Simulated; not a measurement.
**AlTl2InB4Sb4P4: random occupations of a lattice**

The task, for AlTl2InB4Sb4P4: see how the arrangement of the elements on one lattice changes energy, volume and gap.

Program: an electronic-structure code. Level of theory: DFT PBE, scalar-relativistic, plane waves, PAW. These are calculated values, not measurements.

## (1) The starting structure

The cell holds 16 atoms (AlB4InP4Sb4Tl2): a = 7.646 Å, b = 7.646 Å, c = 7.646 Å, α = 60.00°, β = 60.00°, γ = 60.00°.

The sites of an ideal zinc blende lattice, at a guessed lattice constant, take 4 B, 1 Al, 2 Tl, 1 In; 4 P, 4 Sb (sublattices apart by semicolons), with a shake of 0.02 Å. Warren-Cowley parameters of the first shell (negative: unlike neighbours preferred): Al-B +0.00, Al-In -0.33, Al-Tl -0.33, B-In +0.00, B-Tl +0.00, In-Tl -0.33. In a cell this small the draw can fall short of the order aimed at.

Structure file:

```cif
data_structure
_symmetry_space_group_name_H-M 'P 1'
_symmetry_Int_Tables_number 1
_cell_length_a 7.6465
_cell_length_b 7.6465
_cell_length_c 7.6465
_cell_angle_alpha 60.000
_cell_angle_beta 60.000
_cell_angle_gamma 60.000
_cell_volume 316.13
loop_
_atom_site_label
_atom_site_type_symbol
_atom_site_fract_x
_atom_site_fract_y
_atom_site_fract_z
_atom_site_occupancy
B1 B 0.50321 0.99484 0.99766 1
B2 B 0.00635 0.99459 0.50083 1
B3 B 0.50236 0.99817 0.50182 1
B4 B 0.50120 0.49644 0.49994 1
Al1 Al 0.00120 0.50431 0.49844 1
P1 P 0.87366 0.37826 0.37405 1
P2 P 0.87704 0.87681 0.87332 1
P3 P 0.37328 0.37455 0.37944 1
P4 P 0.37604 0.87699 0.87226 1
In1 In 0.00051 0.99742 0.99454 1
Sb1 Sb 0.87181 0.87105 0.37923 1
Sb2 Sb 0.37513 0.87667 0.37415 1
Sb3 Sb 0.87302 0.37402 0.87292 1
Sb4 Sb 0.37932 0.37229 0.87624 1
Tl1 Tl 0.00405 0.49832 0.99779 1
Tl2 Tl 0.49396 0.49441 0.00545 1
```

## (2) Relaxing on a coarse mesh

A cheap relaxation: coarse mesh, no symmetry, loose thresholds.

Input file input.yaml:

```yaml
crystal:
  lattice:
    - [-5.40688528, 5.40688528, 0.0]
    - [-5.40688528, 0.0, 5.40688528]
    - [0.0, 5.40688528, 5.40688528]
  atoms:
    - { symbol: B, position: [0.5032108121, 0.9948373455, 0.9976562945] }
    - { symbol: B, position: [0.006347125, 0.9945916252, 0.5008288853] }
    - { symbol: B, position: [0.5023621896, 0.9981679199, 0.5018183936] }
    - { symbol: B, position: [0.501198166, 0.4964393953, 0.4999408758] }
    - { symbol: Al, position: [0.0012048807, 0.5043112701, 0.4984369936] }
    - { symbol: P, position: [0.8736599433, 0.3782646542, 0.3740475495] }
    - { symbol: P, position: [0.8770378036, 0.8768063657, 0.8733243085] }
    - { symbol: P, position: [0.373278305, 0.3745514954, 0.3794385299] }
    - { symbol: P, position: [0.3760391627, 0.8769941861, 0.8722642386] }
    - { symbol: In, position: [0.0005109455, 0.9974181098, 0.9945374779] }
    - { symbol: Sb, position: [0.871805382, 0.8710537281, 0.3792327948] }
    - { symbol: Sb, position: [0.3751349856, 0.8766672325, 0.3741536709] }
    - { symbol: Sb, position: [0.8730199601, 0.3740191945, 0.8729234415] }
    - { symbol: Sb, position: [0.3793246541, 0.3722881882, 0.8762366266] }
    - { symbol: Tl, position: [0.0040508374, 0.4983238484, 0.9977872965] }
    - { symbol: Tl, position: [0.4939599232, 0.4944082757, 0.0054508083] }
  symmetry: { detect: false }
basis:
  ecutwfc: 420
kpoints:
  mp_grid: { grid: [2, 2, 2], shift: [0.5, 0.5, 0.5] }
hamiltonian:
  xc: pbe
scf:
  occupations: { method: gaussian, width: 0.1 }
  lower_state_search: "off"
output:
  forces: true
  stress: true
  eigenvalues: true
relax:
  adjacent_minimum: "off"
  f_tol: 0.04
  max_steps: 50
  cell: { stress_tol: 0.3 }
```

On the command line:

```bash
$ dft run input.yaml --threads 4 --pin off --max-ram 9216MiB --backend cpu --events-out ev --progress --plain --runs-dir out
```

Output (excerpt; [...] marks lines left out):

```text
Warning: RAYON_NUM_THREADS=4 ignored (pool sized by the plan → 4); use --threads N
[...]
Pseudopotentials: kind: paw
Pseudopotential: B, paw, valence charge 3, recommended cutoff 420 eV (normal), B.paw
Pseudopotential: Al, paw, valence charge 3, recommended cutoff 420 eV (normal), Al.paw
Pseudopotential: P, paw, valence charge 5, recommended cutoff 420 eV (normal), P.paw
Pseudopotential: In, paw, valence charge 13, recommended cutoff 420 eV (normal), In.paw
Pseudopotential: Sb, paw, valence charge 15, recommended cutoff 420 eV (normal), Sb.paw
Pseudopotential: Tl, paw, valence charge 13, recommended cutoff 420 eV (normal), Tl.paw
Functional definition: PBE
[...]
Crystal: 16 atoms, lattice volume = 316.134 Å³
[...]
relax step  19: F+E_penalty+E_count = -58604.59009912 eV  Δ(F+E_penalty+E_count) = +3.175e-2 eV  max|allowed force component| = 2.052e-1 eV/Å  Δτ_max = 0.1753 Å  P = +0.371 GPa  Ω = 356.642 Å³  energy of the carried Pulay correction = -1.745e-2 eV  (7 SCF iters, dr2 threshold 9.92e-7 eV, [...]
relax step  23: F+E_penalty+E_count = -58604.67238006 eV  Δ(F+E_penalty+E_count) = -2.609e-2 eV  max|allowed force component| = 1.148e-1 eV/Å  Δτ_max = 0.1957 Å  P = +0.042 GPa  Ω = 358.354 Å³  energy of the carried Pulay correction = -1.814e-2 eV  (9 SCF iters, dr2 threshold 5.04e-7 eV, accepted)
relax step  24: F+E_penalty+E_count = -58604.67686607 eV  Δ(F+E_penalty+E_count) = -4.486e-3 eV  max|allowed force component| = 2.189e-1 eV/Å  Δτ_max = 0.1932 Å  P = -0.010 GPa  Ω = 358.366 Å³  energy of the carried Pulay correction = -1.815e-2 eV  (7 SCF iters, dr2 threshold 8.24e-7 eV, accepted)
```

(Continued in part 2 of 4.)

Run times: 4 timed runs behind this (inputs of 16 atoms) took 70 s to 5 min of wall time each, on 4 threads of Intel Xeon Platinum 8488C (Sapphire Rapids). For example: PBE single point, 1.7 min; PBE cell relaxation (2 runs), 4.9 to 5 min each. This isn't a like-for-like benchmark. The hosts were shared, so the times are rough. The program was a development build.
